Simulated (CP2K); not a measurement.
# GFN2-xTB run of CH2F2OSi (SMILES FC1O[SiH]1F), part 2 of 2

CP2K 2026.2. The steps go on from the part before.

### Step 3. The distorted shape

Contents of qs.inp:

```
&FORCE_EVAL
  METHOD Quickstep
  &DFT
    &QS
      METHOD XTB
      EPS_DEFAULT 1.0E-10
      &XTB
        GFN_TYPE TBLITE
        &TBLITE
          METHOD GFN2
        &END TBLITE
        CHECK_ATOMIC_CHARGES F
      &END XTB
    &END QS
    &POISSON
      PERIODIC NONE
      POISSON_SOLVER ANALYTIC
    &END POISSON
    &SCF
      SCF_GUESS ATOMIC
      EPS_SCF 1.0E-06
      MAX_SCF 150
      ADDED_MOS 8
      &DIAGONALIZATION
        ALGORITHM STANDARD
      &END DIAGONALIZATION
      &MIXING
        METHOD DIRECT_P_MIXING
        ALPHA 0.4
      &END MIXING
      &SMEAR ON
        METHOD FERMI_DIRAC
        ELECTRONIC_TEMPERATURE [K] 300
      &END SMEAR
    &END SCF
    &PRINT
      &MOMENTS
        PERIODIC F
        REFERENCE COM
        MAX_MOMENT 1
      &END MOMENTS
      &MO ON
        ENERGIES T
        OCCUPATION_NUMBERS T
        NDIGITS 6
        &EACH
          QS_SCF 0
        &END EACH
        ADD_LAST NUMERIC
      &END MO
      &HIRSHFELD OFF
      &END HIRSHFELD
    &END PRINT
  &END DFT
  &SUBSYS
    &CELL
      ABC 12.5 13.3 13.8
      PERIODIC NONE
    &END CELL
    &COORD
      UNIT bohr
      F      1.6099711    -2.6767593     2.1482029
      C      0.4085966    -0.4763811     1.6468963
      O     -3.1029908    -1.7779564     1.5557548
      Si    -0.1328666     0.5845301    -1.6294919
      F     -0.8523421     3.4896627    -2.0392979
      H      0.1989504     0.6042966     3.3765248
      H      0.7568920    -0.6333228    -3.8641309
    &END COORD
    &TOPOLOGY
      &CENTER_COORDINATES
      &END CENTER_COORDINATES
    &END TOPOLOGY
  &END SUBSYS
&END FORCE_EVAL

&GLOBAL
  PROJECT_NAME qs
  RUN_TYPE ENERGY
  PRINT_LEVEL MEDIUM
&END GLOBAL
```

Command:

```bash
OMP_NUM_THREADS=1 cp2k.psmp -i qs.inp -o qs.out
```

The program printed:

```text
CP2K| version string:                                       CP2K version 2026.2
 CP2K| Input file name                                                    qs.inp

 GLOBAL| Basis set file name                                           BASIS_SET
 GLOBAL| Potential file name                                           POTENTIAL
 GLOBAL| Coordinate file name                                      __STD_INPUT__
 GLOBAL| Method name                                                        CP2K
 GLOBAL| Project name                                                         qs
 GLOBAL| Run type                                                         ENERGY
 GLOBAL| FFT library                                                       FFTW3
 GLOBAL| Diagonalization library                                       ScaLAPACK
 GLOBAL| Global print level                                               MEDIUM
 GLOBAL| Total number of message passing processes                             1
 GLOBAL| Number of threads for this process                                    1
 GLOBAL| CPU model name           Intel(R) Xeon(R) Platinum 8259CL CPU @ 2.50GHz

 CELL| Volume [angstrom^3]:                                          2294.250000
 CELL| Vector a [angstrom]:      12.500     0.000     0.000   |a| =    12.500000
 CELL| Vector b [angstrom]:       0.000    13.300     0.000   |b| =    13.300000
 CELL| Vector c [angstrom]:       0.000     0.000    13.800   |c| =    13.800000
 CELL| Angle (b,c), alpha [degree]:                                    90.000000
 CELL| Angle (a,c), beta  [degree]:                                    90.000000
 CELL| Angle (a,b), gamma [degree]:                                    90.000000
 CELL| Numerically orthorhombic:                                             YES
 CELL| Periodicity                                                          NONE

 GENERATE|  Preliminary Number of Bonds generated:                             0
 GENERATE|  Achieved consistency in connectivity generation.

                  #####   #####        #     #   #     #       #
                 #     # #     #      #    ##### #     #   # #####  ####
                 #     # #           #       #   ###   #       #   #    #
                 #     #  #####     #        #   #  #  #   #   #   ######
                 #   # #       #   #         #   #   # #   #   #   #
                 #    #  #     #  #          #   #  #  # # #   #    #   #
                  #### #  #####  #           #   ###   ##  #   #     ###

                                   GFN2-xTB
                                 Version 0.0

 xTB| Parameter file                                             xTB1_parameters
 xTB| Basis expansion STO-NG                                                   6
 xTB| Basis expansion STO-NG for Hydrogen                                      4
 xTB| Repulsive pair potential accuracy                               0.1000E-09
 xTB| Repulsive enhancement factor                                      0.000000
 xTB| Halogen interaction potential                                            T
 xTB| Halogen interaction potential cutoff radius                         20.000
 xTB| Nonbonded interactions                                                   F
 xTB| vdW potential type:                                              DFTD3(BJ)
 xTB| D3 Dispersion: Parameter                                         dftd3.dat
 xTB| Huckel constants ks kp kd                        1.850     2.250     2.000
 xTB| Huckel constants ksp k2sh                                  2.080     2.850
 xTB| Mataga-Nishimoto exponent                                            2.000
 xTB| Repulsion potential exponent                                         1.500
 xTB| Coordination number scaling kcn(s) kcn(p) kc     0.006    -0.003    -0.005
 xTB| Electronegativity scaling                                           -0.007
 xTB| Halogen potential scaling kxr kx2                          1.300     0.440
 xTB| SCC mixer:                                                       AUTO
 xTB| tblite accuracy:                                                 1.000E+00
 xTB| tblite SCC mixer damping:                                            0.400
 xTB| tblite SCC mixer iterations:                                           250
 xTB| tblite SCC mixer memory:                                               250
 xTB| tblite SCC mixer solver:                                         GVD
 xTB| tblite SCC mixer omega0:                                         1.000E-02
 xTB| tblite SCC mixer min weight:                                     1.000E+00
 xTB| tblite SCC mixer max weight:                                     1.000E+05
 xTB| tblite SCC mixer weight factor:                                  1.000E-02

 ATOMIC KIND INFORMATION

  1. Atomic kind: F                                     Number of atoms:       2

     Orbital Basis Set                                                 F _STO-4G

       Number of orbital shell sets:                                           2
       Number of orbital shells:                                               2
       Number of primitive Cartesian functions:                                8
       Number of Cartesian basis functions:                                    4
       Number of spherical basis functions:                                    4
       Norm type:                                                              3

     AE Potential information for                                       Fluorine
       Gaussian exponent of the core charge distribution:               3.858025
       Electronic configuration (s p d ...):                       2   5   0   0

[... 133 lines left out ...]
  Step     Update method      Time    Convergence         Total energy    Change
[... 30 lines left out ...]
    30 TBLite/Diag 0.40E+00    0.0     0.00000183       -18.2839684493  6.75E-13
    31 TBLite/Diag 0.40E+00    0.0     0.00000098       -18.2839684493 -1.25E-12

  *** SCF run converged in    31 steps ***

  Core Hamiltonian energy:                                    -18.43920836362739
  Repulsive potential energy:                                   0.06971871411348
  Electrostatic energy:                                         0.08903519800044
  Self-consistent dispersion energy:                           -0.00351535813407
  Non-self consistent dispersion energy:                        0.00000136033607
  Correction for halogen bonding:                               0.00000000000000
  Electronic entropic energy:                                  -0.00000000000011
  Fermi energy:                                                -0.35270895413651

  Total energy:                                               -18.28396844931158
  Total energy (extrapolated to T->0):                        -18.28396844931152

 MULLIKEN POPULATION ANALYSIS

  # Atom   Element   Kind        Atomic population                    Net charge
       1     F          1                 7.178997                     -0.178997
       5     F          1                 7.179790                     -0.179790
       2     C          2                 3.890291                      0.109709
       3     O          3                 6.554344                     -0.554344
       4     Si         4                 3.389515                      0.610485
       6     H          5                 0.869284                      0.130716
       7     H          5                 0.937780                      0.062220
 # Total charge                          30.000000                      0.000000

 TB_DIPOLE| Dipole type                                             non-periodic
 TB_DIPOLE| Ref. Point [Bohr]      12.21276065      12.13591621      13.28794903
 TB_DIPOLE| Moment [a.u.]           1.62200066       1.18149490      -1.49345878
 TB_DIPOLE| Moment [Debye]          4.12271407       3.00306020      -3.79599322
 TB_DIPOLE| Derivative [a.u.]       0.00000000       0.00000000       0.00000000

 MO| EIGENVALUES AND OCCUPATION NUMBERS
 MO|
 MO|  Index      Eigenvalue [a.u.]        Eigenvalue [eV]             Occupation
 MO|      1              -0.922161             -25.093264               2.000000
 MO|      2              -0.837170             -22.780561               2.000000
 MO|      3              -0.740510             -20.150292               2.000000
[... 23 lines of this table left out ...]
 MO|     27               0.862428              23.467869               0.000000
 MO| Sum:                                                              30.000000
 MO| E(Fermi):           -0.352709 a.u.         -9.597699 eV

 ENERGY| Total FORCE_EVAL ( QS ) energy [hartree]            -18.283968449311580

 MEMORY| Estimated peak process memory [MiB]                                 188

 -------------------------------------------------------------------------------
 ----                             MULTIGRID INFO                            ----
 -------------------------------------------------------------------------------
 total grid count     :          1482              cutoff [a.u.]            1.00

 -------------------------------------------------------------------------------
 -                                                                             -
 -                                T I M I N G                                  -
 -                                                                             -
 -------------------------------------------------------------------------------
 SUBROUTINE                       CALLS  ASD         SELF TIME        TOTAL TIME
                                MAXIMUM       AVERAGE  MAXIMUM  AVERAGE  MAXIMUM
 CP2K                                 1  1.0    0.007    0.007    0.169    0.169
 qs_energies                          1  2.0    0.000    0.000    0.152    0.152
 scf_env_do_scf                       1  3.0    0.000    0.000    0.144    0.144
 scf_env_do_scf_inner_loop           31  4.0    0.012    0.012    0.144    0.144
 qs_scf_new_mos                      31  5.0    0.001    0.001    0.107    0.107
 calculate_dm_sparse                 32  6.0    0.000    0.000    0.053    0.053
 cp_dbcsr_plus_fm_fm_t               32  7.0    0.001    0.001    0.053    0.053
 dbcsr_multiply_generic              32  8.0    0.002    0.002    0.038    0.038
 copy_dbcsr_to_fm                    63  6.4    0.001    0.001    0.027    0.027
 dbcsr_complete_redistribute        127  8.2    0.009    0.009    0.024    0.024
 make_m2s                            64  9.0    0.001    0.001    0.022    0.022
 eigensolver                         32  6.0    0.002    0.002    0.019    0.019
 qs_diis_b_step                      30  6.0    0.001    0.001    0.019    0.019
 qs_ks_update_qs_env                 31  5.0    0.000    0.000    0.017    0.017
 rebuild_ks_matrix                   31  6.0    0.000    0.000    0.016    0.016
 -------------------------------------------------------------------------------

 -------------------------------------------------------------------------------
```

Wall time 1.4 s (1 thread of Intel Xeon Platinum 8259CL at 2.50GHz (Skylake/Cascade Lake), shared host); peak memory 0.19 GiB.

### Step 4. Outcome

The summary covers parts 1 to 2.

Level: GFN2-xTB.

```
                                                  quantity         value
                                 first shape: total energy  -18.46526 Eh
    first shape: dipole moment (from atomic charges alone)        2.61 D
                                  first shape: HOMO energy     -11.19 eV
                                  first shape: LUMO energy      -6.60 eV
                                first shape: HOMO–LUMO gap       4.59 eV
                             distorted shape: total energy  -18.28397 Eh
distorted shape: dipole moment (from atomic charges alone)        6.36 D
                              distorted shape: HOMO energy     -10.31 eV
                              distorted shape: LUMO energy      -8.88 eV
                            distorted shape: HOMO–LUMO gap       1.43 eV
                    energy change with the atoms displaced      4.933 eV
```

With the atoms displaced the energy rises by 4.93 eV (114 kcal/mol). The dipole (first shape) comes from point charges on the atoms alone, without atomic dipoles, so it is partial. The dipole (distorted shape) comes from point charges on the atoms alone, without atomic dipoles, so it is partial.
